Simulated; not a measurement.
# SnO: the cost of one run

Program: an electronic-structure code. Level of theory: DFT PBE+D3(BJ), scalar-relativistic, plane waves, PAW. These are calculated values, not measurements.

**1. The system as given**

The structure is monoclinic, space group P2_1/m (No. 11). Conventional cell: a = 3.936 Å, b = 3.377 Å, c = 22.828 Å, α = 90.00°, β = 90.00°, γ = 90.00°. Sn (site symmetry m) has 3 O at 2.14 to 2.17 Å as nearest neighbours. O (site symmetry m) is surrounded by 3 Sn at 2.14 to 2.17 Å.

Coordinates:

```
CELL_PARAMETERS angstrom
3.93602 0.00000 0.00000
0.00000 3.37692 0.00000
0.00000 0.00000 22.82812
ATOMIC_POSITIONS crystal
Sn 0.12879 0.25000 0.31383
Sn 0.62879 0.75000 0.19713
O 0.43121 0.75000 0.28465
O 0.93121 0.25000 0.22630
Sn 0.62879 0.25000 0.61451
Sn 0.12879 0.75000 0.49781
O 0.32638 0.75000 0.58533
O 0.82638 0.25000 0.52699
```

This is the geometry of the first run shown, built on a cell relaxed beforehand with the same method.

**2. Plan of the line**

Atoms count from 1 in the order of the input.

The upper layer of a bilayer is slid over the lower one; relaxed at each slide: nothing; the origin of the map has Sn6 above Sn1; the distance between the facing planes is held at 4.20 Å.

First coordinate, slide of the upper layer along the first cell vector, from Sn6 above Sn1: 6 values from 0.000 to 0.833, periodic. Second coordinate, slide of the upper layer along the second cell vector, from Sn6 above Sn1: 6 values from 0.000 to 0.833, periodic.

Nothing else is relaxed. Points are written as (first, second).

The two vectors of the plane (Å): (3.936, 0.000, 0.000); (0.000, 3.377, 0.000).

**3. Grid point (0/6, 3/6) of the map's two axes**

The cell repeats along c, and a dipole correction in the vacuum removes the field between the copies.

Input file input.yaml:

```yaml
crystal:
  lattice:
    - [3.9360153037, 0.0, 0.0]
    - [0.0, 3.3769161502, 0.0]
    - [0.0, 0.0, 22.828120276]
  atoms:
    - { symbol: Sn, position: [0.1287945438, 0.25, 0.3138261079] }
    - { symbol: Sn, position: [0.6287945438, 0.75, 0.1971252975] }
    - { symbol: O, position: [0.4312054562, 0.75, 0.2846484767] }
    - { symbol: O, position: [-0.0687945438, 0.25, 0.2263029287] }
    - { symbol: Sn, position: [0.6287945438, 1.25, 0.6145105294] }
    - { symbol: Sn, position: [0.1287945438, 0.75, 0.4978097189] }
    - { symbol: O, position: [0.3263836314, 0.75, 0.5853328981] }
    - { symbol: O, position: [0.8263836314, 1.25, 0.5269873502] }
basis:
  ecutwfc: 420
kpoints:
  mp_grid: { grid: [7, 8, 1] }
hamiltonian:
  xc: pbe
  pseudopotentials: { kind: paw, paw: { folder: soft_1 } }
  dispersion: d3bj
scf:
  occupations: { method: gaussian, width: 0.05 }
output:
  forces: true
  eigenvalues: true
  write_density: true
  write_potential: true
  elf: true
  volumetric_format: npy
efield:
  axis: 3
  dipole_correction: true
  ramp_width: 0.04
```

Run with:

```sh
dft run input.yaml --threads 2 --pin off --max-ram 6144MiB --backend cpu --events-out ev --progress --plain --runs-dir out
```

Q: Estimate wall time and peak memory on 2 threads of Intel Xeon Platinum 8259CL at 2.50GHz (Skylake/Cascade Lake), shared host.

About 17 s, with a peak of 0.66 GiB.
